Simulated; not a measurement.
**Chromium, dhcp under r²SCAN: structure, energy and stiffness**

The plan for chromium in the dhcp structure: relax it, solve it on a dense k-mesh, then scale the cell to 7 volumes from 88 to 112 % of the relaxed one and try a fit of the equation of state. The k-meshes are 14×14×4 for the relaxation; 19×19×5 for the dense run; 16×16×4 for the volumes.

Computed with an electronic-structure code (DFT r2SCAN, plane waves (500 eV) with PAW, scalar-relativistic; the PAW data stem from PBE, with regenerated cores, unless a step says otherwise).

### Step 1. The system as given

Symmetry: P6_3/mmc, No. 194, hexagonal system. The conventional cell has a = 2.569 Å, b = 2.569 Å, c = 8.391 Å, α = 90.00°, β = 90.00°, γ = 120.00°. Cr (site symmetry -3m) is surrounded by 12 Cr at 2.57 Å. Cr (site symmetry -6m2) has 12 Cr at 2.57 Å as nearest neighbours.

Coordinates:

```cif
data_structure
_symmetry_space_group_name_H-M 'P6_3/mmc'
_symmetry_Int_Tables_number 194
_cell_length_a 2.5693
_cell_length_b 2.5693
_cell_length_c 8.3912
_cell_angle_alpha 90.000
_cell_angle_beta 90.000
_cell_angle_gamma 120.000
_cell_volume 47.97
loop_
_atom_site_label
_atom_site_type_symbol
_atom_site_symmetry_multiplicity
_atom_site_Wyckoff_symbol
_atom_site_fract_x
_atom_site_fract_y
_atom_site_fract_z
_atom_site_occupancy
Cr1 Cr 2 a 0.00000 0.00000 0.00000 1
Cr2 Cr 2 c 0.33333 0.66667 0.25000 1
```

### Step 2. Relaxation of the cell

Input file input.yaml:

```yaml
crystal:
  lattice:
    - [2.569259227, 0.0, 0.0]
    - [-1.2846296135, 2.2250437595, 0.0]
    - [0.0, 0.0, 8.3912006354]
  atoms:
    - { symbol: Cr, position: [0.0, 0.0, 0.0] }
    - { symbol: Cr, position: [0.0, 0.0, 0.5] }
    - { symbol: Cr, position: [0.3333333333, 0.6666666667, 0.25] }
    - { symbol: Cr, position: [0.6666666667, 0.3333333333, 0.75] }
hamiltonian:
  xc: r2scan
  pseudopotentials:
    kind: paw
    paw:
      Cr: "pseudopotentials/Cr.paw"
basis:
  ecutwfc: 500
  fft_grid_basis: typed
kpoints:
  mp_grid: { grid: [14, 14, 4], shift: [0, 0, 0] }
magnetization:
  spin_polarized: false
scf:
  occupations: { method: fermi_dirac, width: 0.1 }
relax:
  max_steps: 60
  f_tol: 0.01
  cell: {}
output:
  write_density: true
  write_potential: true
  elf: true
  volumetric_format: npy
```

The run is started by

```bash
$ dft run input.yaml --threads 1 --pin off --max-ram 3584MiB --backend cpu --events-out ev --progress --plain --runs-dir out
```

What it wrote (excerpt; [...] marks lines left out):

```text
[...]
Pseudopotentials: kind: paw
Pseudopotential: Cr, paw, valence charge 14, recommended cutoff 500 eV (meta_gga), <dir>
Functional definition: r2SCAN
[...]
Crystal: 4 atoms, lattice volume = 47.970 Å³
Basis set: ecut = 500 eV, 1231 PW (Γ), exchange–correlation on 80×80×256 points (64 copies of the dense FFT grid, shifted against one another)
Bands: 34, of which v1, the nominal top of the filled ones, is band 28 counted from 1 (27 counted from 0)
Symmetry: 24 space group operations
Space group: P63/mmc (ITA 194), of the structure as read, at distance tolerance 3.6e-5 Å
k-points: 72 of 784
[...]
SCF iter   1: F=—  HF=-13527.891253 eV  |F-HF|=—  |Δ(HF+E_count)|=         —  Δρ=8.20e-3  dr2=1.60e-2  dr2_τ=2.42e-2  ethr=1.77e-3  ⟨swp⟩=4.5  Hψ=15619  notcnv=0
[...]
relax step   1: F+E_penalty+E_count = -13527.89146144 eV  Δ(F+E_penalty+E_count) = +0.000e0 eV  max|allowed force component| = 8.095e-17 eV/Å  Δτ_max = 0.0000 Å  P = -7.155 GPa  Ω = 47.970 Å³  (8 SCF iters, dr2 threshold 1.00e-7 eV, accepted)
[...]
relax step   3: F+E_penalty+E_count = -13527.97761035 eV  Δ(F+E_penalty+E_count) = -1.455e-2 eV  max|allowed force component| = 1.850e-17 eV/Å  Δτ_max = 0.0000 Å  P = +14.042 GPa  Ω = 44.429 Å³  energy of the carried Pulay correction = +1.815e-3 eV  (8 SCF iters, dr2 threshold 4.00e-7 eV, accepted)
[...]
SCF converged after 5 iterations
Free energy (F): -13528.071966 eV
[...]
E sigma→0 (E₀):  -13527.983474 eV
Entropy (-TS):   -0.176985 eV (-44.246 meV/atom)
Fermi energy:    18.998848 eV
[...]
--- Forces (eV/Å), atoms counted from 1 ---
  atom   1  Cr    -0.00000000     0.00000000    -0.00000000
  atom   2  Cr     0.00000000    -0.00000000     0.00000000
  atom   3  Cr     0.00000000    -0.00000000     0.00000000
  atom   4  Cr     0.00000000     0.00000000     0.00000000
[...]
--- Stress (GPa, compression-positive) ---
       -0.004687      -0.000000       0.000000
       -0.000000      -0.004687       0.000000
        0.000000       0.000000       0.002339
  P = ⅓ Tr σ = -0.0023 GPa (-0.023 kbar)
--- Band table (eV; the first three rows and the last of 72) ---
[...]
--- Relaxed structure (7 steps of the walk, 7 accepted, 2 SCFs on fresh bases) ---
  F+E_penalty+E_count = -13528.07196648 eV   max|allowed force component| = 1.099e-17 eV/Å   (the final SCF, on the basis selected at the relaxed cell)
  cell:  # Å, volume = 46.6840 Å³
    - [2.4713162538364806, 6.88011008432537e-35, 0.0]
    - [-1.2356581269182403, 2.140222656607784, 0.0]
    - [0.0, 0.0, 8.826337727500755]
  atoms:
    - { symbol: Cr, position: [-3.6883673476545797e-35, -1.9362608684298266e-34, -1.4536127598945254e-34] }
    - { symbol: Cr, position: [-6.220053302459952e-35, -1.927244519799187e-34, 0.4999999999999999] }
    - { symbol: Cr, position: [0.33333333333333326, 0.6666666666666666, 0.24999999999999994] }
    - { symbol: Cr, position: [0.6666666666666666, 0.33333333333333326, 0.7499999999999998] }
```

Run time: 3.1 min. Hardware: 1 thread of Intel Xeon Platinum 8259CL at 2.50GHz (Skylake/Cascade Lake), shared host; peak memory 0.73 GiB.

The steps of the relaxation:

| step | energy change (meV/atom) | largest force (eV/Å) | pressure (GPa) | volume (Å³/atom) |
| --- | --- | --- | --- | --- |
| 1 | 0.00 | 0.0000 | -7.16 | 11.993 |
| 2 | -17.90 | 0.0000 | -0.67 | 11.670 |
| 3 | -21.54 | 0.0000 | 14.04 | 11.107 |
| 4 | -38.61 | 0.0000 | 2.77 | 11.527 |
| 5 | -44.86 | 0.0000 | 0.51 | 11.642 |
| 6 | -45.16 | 0.0000 | -0.02 | 11.672 |
| 7 | -45.13 | 0.0000 | -0.03 | 11.672 |
| 8 | -45.13 | 0.0000 | 0.00 | 11.671 |
| 9 | -45.13 | 0.0000 | 0.00 | 11.671 |

Steps that repeat a cell are solved on a basis chosen anew, so their changes of energy are no gain of the relaxation.

The cell of the run, before and after:

|  | before | after | change |
| --- | --- | --- | --- |
| a (Å) | 2.569 | 2.471 | -3.8 % |
| b (Å) | 2.569 | 2.471 | -3.8 % |
| c (Å) | 8.391 | 8.826 | +5.2 % |
| volume (Å³/atom) | 11.993 | 11.671 | -2.7 % |
| shortest distance (Å) | 2.569 | 2.471 | -3.8 % |
| space group (spins left aside) | P6_3/mmc | P6_3/mmc | same |

### Step 3. The energy on a finer k-mesh

Input file input.yaml:

```yaml
crystal:
  lattice:
    - [2.4713162538, 0.0, 0.0]
    - [-1.2356581269, 2.1402226566, 0.0]
    - [0.0, 0.0, 8.8263377275]
  atoms:
    - { symbol: Cr, position: [1.0, 1.0, 1.0] }
    - { symbol: Cr, position: [1.0, 1.0, 0.5] }
    - { symbol: Cr, position: [0.3333333333, 0.6666666667, 0.25] }
    - { symbol: Cr, position: [0.6666666667, 0.3333333333, 0.75] }
hamiltonian:
  xc: r2scan
  pseudopotentials:
    kind: paw
    paw:
      Cr: "pseudopotentials/Cr.paw"
basis:
  ecutwfc: 500
  fft_grid_basis: typed
kpoints:
  mp_grid: { grid: [19, 19, 5], shift: [0, 0, 0] }
magnetization:
  spin_polarized: false
scf:
  occupations: { method: fermi_dirac, width: 0.1 }
output:
  write_density: true
  write_potential: true
  elf: true
  volumetric_format: npy
```

The run is started by

```bash
$ dft run input.yaml --threads 1 --pin off --max-ram 3584MiB --backend cpu --events-out ev --progress --plain --runs-dir out
```

What it wrote (excerpt; [...] marks lines left out):

```text
[...]
Pseudopotentials: kind: paw
Pseudopotential: Cr, paw, valence charge 14, recommended cutoff 500 eV (meta_gga), <dir>
Functional definition: r2SCAN
[...]
Crystal: 4 atoms, lattice volume = 46.684 Å³
Basis set: ecut = 500 eV, 1203 PW (Γ), exchange–correlation on 80×80×288 points (64 copies of the dense FFT grid, shifted against one another)
Bands: 34, of which v1, the nominal top of the filled ones, is band 28 counted from 1 (27 counted from 0)
Symmetry: 24 space group operations
Space group: P63/mmc (ITA 194), of the structure as read, at distance tolerance 3.6e-5 Å
k-points: 120 of 1805
[...]
SCF iter   1: F=—  HF=-13528.073804 eV  |F-HF|=—  |Δ(HF+E_count)|=         —  Δρ=1.26e-2  dr2=4.38e-2  dr2_τ=3.52e-2  ethr=1.77e-3  ⟨swp⟩=3.2  Hψ=11718  notcnv=0
[...]
SCF iter   8: F=-13528.071023 eV  HF=-13528.071023 eV  |F-HF|=5.68e-8  |Δ(HF+E_count)|=   1.53e-7  Δρ=1.11e-5  dr2=6.56e-8  dr2_τ=1.39e-9  ethr=1.79e-10  ⟨swp⟩=1.4  Hψ=9830  notcnv=0
the search or the solves at the SCF's close seem to have found levels that the self-consistency loop had missed (the run counts 1). By its estimate they hold under 1e-12 electrons; where the run keeps them, the occupations were computed again with them
[...]
SCF converged after 8 iterations
Free energy (F): -13528.071023 eV
[...]
E sigma→0 (E₀):  -13527.982430 eV
Entropy (-TS):   -0.177185 eV (-44.296 meV/atom)
Fermi energy:    18.996454 eV
[...]
--- Band table (eV; the first three rows and the last of 120) ---
[...]
```

It took 24 s on 1 thread of Intel Xeon Platinum 8259CL at 2.50GHz (Skylake/Cascade Lake), shared host; peak memory 0.7 GiB.

Density in a lattice plane of the grid's cell (edges 2.47 and 8.83 Å, at 0.000 of the third edge), which holds Cr.

Ten even steps from '0' (0.27 e/Å³) to '9' (22.72 e/Å³):
```
310001
000000
000000
000000
000000
000000
000000
000000
310001
940004
310001
000000
000000
000000
000000
000000
000000
000000
310001
940004
```
Columns run along the first of these edges and rows up along the second, over one cell in 6 and 20 even steps from the bottom left corner. Atoms in the plane (fractional): Cr at (0.00, 0.00), Cr at (0.00, 0.50).

ELF in the same plane.

Ten even steps from ' ' (0.14) to '@' (0.95):
```
%%++  ..  ++
::  ..--..  
==--..  ..--
==::      ::
--....--....
==::      ::
==--..  ..--
..  ..--..  
%%++  ..  ++
@@%%......%%
%%++  ..  ++
..  ..--..  
==--..  ..--
==::      ::
--....--....
==::      ::
==--..  ..--
::  ..--..  
%%++  ..  ++
@@%%::..::%%
```
Columns run along the first of these edges and rows up along the second, over one cell in 6 and 20 even steps from the bottom left corner. Atoms in the plane (fractional): Cr at (0.00, 0.00), Cr at (0.00, 0.50).

Both are smooth fields of the valence electrons: close to the nuclei they are not physical.

Maxima of ELF outside the ion cores: 0.56 between the atoms, 1.6 Å from Cr.

### Step 4. Equation of state: 88 %

Input file input.yaml:

```yaml
crystal:
  lattice:
    - [2.3682227543, 0.0, 0.0]
    - [-1.1841113772, 2.0509410671, 0.0]
    - [0.0, 0.0, 8.4581379705]
  atoms:
    - { symbol: Cr, position: [1.0, 1.0, 1.0] }
    - { symbol: Cr, position: [1.0, 1.0, 0.5] }
    - { symbol: Cr, position: [0.3333333333, 0.6666666667, 0.25] }
    - { symbol: Cr, position: [0.6666666667, 0.3333333333, 0.75] }
hamiltonian:
  xc: r2scan
  pseudopotentials:
    kind: paw
    paw:
      Cr: "pseudopotentials/Cr.paw"
basis:
  ecutwfc: 500
  fft_grid_basis: typed
kpoints:
  mp_grid: { grid: [16, 16, 4], shift: [0, 0, 0] }
magnetization:
  spin_polarized: false
scf:
  occupations: { method: fermi_dirac, width: 0.1 }
  lower_state_search: "off"
output:
  stress: true
```

The run is started by

```bash
$ dft run input.yaml --threads 1 --pin off --max-ram 3584MiB --backend cpu --events-out ev --progress --plain --runs-dir out
```

What it wrote (excerpt; [...] marks lines left out):

```text
[...]
Pseudopotentials: kind: paw
Pseudopotential: Cr, paw, valence charge 14, recommended cutoff 500 eV (meta_gga), <dir>
Functional definition: r2SCAN
[...]
Crystal: 4 atoms, lattice volume = 41.082 Å³
Basis set: ecut = 500 eV, 1069 PW (Γ), exchange–correlation on 72×72×256 points (64 copies of the dense FFT grid, shifted against one another)
Bands: 34, of which v1, the nominal top of the filled ones, is band 28 counted from 1 (27 counted from 0)
Symmetry: 24 space group operations
Space group: P63/mmc (ITA 194), of the structure as read, at distance tolerance 3.5e-5 Å
k-points: 90 of 1024
[...]
SCF iter   1: F=-13527.368023 eV  HF=-13527.399777 eV  |F-HF|=3.18e-2  |Δ(HF+E_count)|=         —  Δρ=1.31e-2  dr2=4.39e-2  dr2_τ=4.29e-2  ethr=1.77e-3  ⟨swp⟩=3.4  Hψ=9306  notcnv=0
[...]
SCF iter   8: F=-13527.407479 eV  HF=-13527.407479 eV  |F-HF|=5.59e-8  |Δ(HF+E_count)|=   2.31e-8  Δρ=9.29e-6  dr2=6.31e-8  dr2_τ=1.22e-9  ethr=1.79e-10  ⟨swp⟩=2.8  Hψ=9552  notcnv=0
[...]
SCF converged after 8 iterations
Free energy (F): -13527.407479 eV
[...]
E sigma→0 (E₀):  -13527.327894 eV
Entropy (-TS):   -0.159171 eV (-39.793 meV/atom)
Fermi energy:    22.005308 eV
[...]
--- Stress (GPa, compression-positive) ---
       43.756273       0.000000      -0.000000
        0.000000      43.756273       0.000000
       -0.000000       0.000000      38.908239
  P = ⅓ Tr σ = 42.1403 GPa (421.403 kbar)
```

Wall time 20 s (1 thread of Intel Xeon Platinum 8259CL at 2.50GHz (Skylake/Cascade Lake), shared host); peak memory 0.67 GiB.

### Step 5. Equation of state: 92 %

Changes to input.yaml since step 4:

```diff
@@ -2,5 +2,5 @@
   lattice:
-    - [2.3682227543, 0.0, 0.0]
-    - [-1.1841113772, 2.0509410671, 0.0]
-    - [0.0, 0.0, 8.4581379705]
+    - [2.4035745745, 0.0, 0.0]
+    - [-1.2017872873, 2.0815566414, 0.0]
+    - [0.0, 0.0, 8.5843974502]
   atoms:
```

The run is started by

```bash
$ dft run input.yaml --threads 1 --pin off --max-ram 3584MiB --backend cpu --events-out ev --progress --plain --runs-dir out
```

What it wrote (excerpt; [...] marks lines left out):

```text
[...]
Pseudopotentials: kind: paw
Pseudopotential: Cr, paw, valence charge 14, recommended cutoff 500 eV (meta_gga), <dir>
Functional definition: r2SCAN
[...]
Crystal: 4 atoms, lattice volume = 42.949 Å³
Basis set: ecut = 500 eV, 1117 PW (Γ), exchange–correlation on 72×72×256 points (64 copies of the dense FFT grid, shifted against one another)
Bands: 34, of which v1, the nominal top of the filled ones, is band 28 counted from 1 (27 counted from 0)
Symmetry: 24 space group operations
Space group: P63/mmc (ITA 194), of the structure as read, at distance tolerance 3.5e-5 Å
k-points: 90 of 1024
[...]
SCF iter   1: F=-13527.760170 eV  HF=-13527.794030 eV  |F-HF|=3.39e-2  |Δ(HF+E_count)|=         —  Δρ=1.27e-2  dr2=4.15e-2  dr2_τ=3.79e-2  ethr=1.77e-3  ⟨swp⟩=3.2  Hψ=9165  notcnv=0
[...]
SCF iter   8: F=-13527.796423 eV  HF=-13527.796423 eV  |F-HF|=6.47e-8  |Δ(HF+E_count)|=   5.90e-8  Δρ=9.80e-6  dr2=7.31e-8  dr2_τ=1.35e-9  ethr=1.79e-10  ⟨swp⟩=3.0  Hψ=9795  notcnv=0
[...]
SCF converged after 8 iterations
Free energy (F): -13527.796423 eV
[...]
E sigma→0 (E₀):  -13527.713748 eV
Entropy (-TS):   -0.165349 eV (-41.337 meV/atom)
Fermi energy:    20.918153 eV
[...]
--- Stress (GPa, compression-positive) ---
       26.127844       0.000000       0.000000
        0.000000      26.127844       0.000000
        0.000000       0.000000      23.270352
  P = ⅓ Tr σ = 25.1753 GPa (251.753 kbar)
```

Wall time 22 s (1 thread of Intel Xeon Platinum 8259CL at 2.50GHz (Skylake/Cascade Lake), shared host); peak memory 0.67 GiB.

(Part 1 of 2 ends here.)
